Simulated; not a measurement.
# CuSi8C8: the cost of one run

Computed with an electronic-structure code (DFT PBE+D3(BJ), scalar-relativistic, plane waves, PAW, unless a step's input says otherwise).

3 further runs of the same task are left out: 3 set aside as unsound or not needed. Runs told in other sessions of the task aren't counted.

### Step 1. The system as given

It takes space group P1 (No. 1, triclinic). The conventional cell has a = 5.038 Å, b = 6.140 Å, c = 20.569 Å, α = 90.00°, β = 90.00°, γ = 90.00°. Si (site symmetry 1) is surrounded by 3 C at 1.88 to 1.89 Å. Around C (site symmetry 1) lie 3 Si at 1.88 to 1.89 Å. Si (site symmetry 1) is surrounded by 4 C at 1.88 to 1.97 Å. Around C (site symmetry 1) lie 4 Si at 1.88 to 1.97 Å. Only part of the 17 independent sites is listed.

Structure file:

```
Si C Cu
1.0
     6.13991    0.00000    0.00000
     0.00000    5.03818    0.00000
     0.00000    0.00000   20.56897
Si C Cu
8 8 1
Direct
  0.00000 0.99540 0.19447
  0.50000 0.99540 0.19447
  0.25000 0.49540 0.23755
  0.75000 0.49540 0.23755
  0.25000 0.99386 0.32802
  0.75000 0.99386 0.32802
  0.00000 0.46487 0.35476
  0.50000 0.46487 0.35476
  0.00000 0.61960 0.19447
  0.50000 0.61960 0.19447
  0.25000 0.11960 0.23755
  0.75000 0.11960 0.23755
  0.25000 0.62467 0.32816
  0.75000 0.62467 0.32816
  0.00000 0.12238 0.36312
  0.50000 0.12238 0.36312
  0.08333 0.12238 0.48466
```

This is the geometry of the first run shown, built on a cell relaxed beforehand with the same method.

### Step 2. The scan

Atoms count from 1 in the order of the input.

Cu is moved over the surface cell at a fixed height above a rigid substrate; the origin of the map has the adsorbate above C15; the height is held at 2.50 Å.

The axes are (1) position of Cu17 along the first surface vector, from above C15: 6 values from 0.000 to 0.833, periodic; (2) position of Cu17 along the second surface vector, from above C15: 6 values from 0.000 to 0.833, periodic.

Nothing else is relaxed. Points are written as (first, second).

The two vectors of the plane (Å): (3.070, 0.000, 0.000); (0.000, 5.038, 0.000).

### Step 3. The run at (1/6, 0/6) of the map's two axes

The cell repeats along c, and a dipole correction in the vacuum removes the field between the copies.

Input file input.yaml:

```yaml
crystal:
  lattice:
    - [6.1399130002, 0.0, 0.0]
    - [0.0, 5.038179463, 0.0]
    - [0.0, 0.0, 20.5689664841]
  atoms:
    - { symbol: Si, position: [0.0, 0.99540062, 0.1944677193] }
    - { symbol: Si, position: [0.5, 0.99540062, 0.1944677193] }
    - { symbol: C, position: [0.0, 0.61959938, 0.1944677193] }
    - { symbol: C, position: [0.5, 0.61959938, 0.1944677193] }
    - { symbol: Si, position: [0.25, 0.49540062, 0.2375530199] }
    - { symbol: Si, position: [0.75, 0.49540062, 0.2375530199] }
    - { symbol: C, position: [0.25, 0.11959938, 0.2375530199] }
    - { symbol: C, position: [0.75, 0.11959938, 0.2375530199] }
    - { symbol: Si, position: [0.25, 0.993864122, 0.3280224332] }
    - { symbol: Si, position: [0.75, 0.993864122, 0.3280224332] }
    - { symbol: C, position: [0.25, 0.6246697045, 0.3281616961] }
    - { symbol: C, position: [0.75, 0.6246697045, 0.3281616961] }
    - { symbol: Si, position: [0.0, 0.4648708404, 0.3547612937] }
    - { symbol: Si, position: [0.5, 0.4648708404, 0.3547612937] }
    - { symbol: C, position: [0.0, 0.1223800478, 0.3631182194] }
    - { symbol: C, position: [0.5, 0.1223800478, 0.3631182194] }
    - { symbol: Cu, position: [0.0833333333, 0.1223800478, 0.4846605439], spin: 1.0 }
basis:
  ecutwfc: 420
kpoints:
  mp_grid: { grid: [5, 5, 1] }
hamiltonian:
  xc: pbe
  pseudopotentials: { kind: paw, paw: { folder: soft_1 } }
  dispersion: d3bj
scf:
  occupations: { method: gaussian, width: 0.05 }
output:
  forces: true
  eigenvalues: true
  populations: true
magnetization:
  spin_polarized: true
efield:
  axis: 3
  dipole_correction: true
  ramp_width: 0.04
```

Launch:

```bash
$ dft run input.yaml --threads 4 --pin off --max-ram 12288MiB --backend cpu --events-out ev --progress --plain --runs-dir out
```

What time and memory should one allow on 4 threads of Arm Neoverse V1, shared host?

About 1.8 min, with a peak of 1.6 GiB.
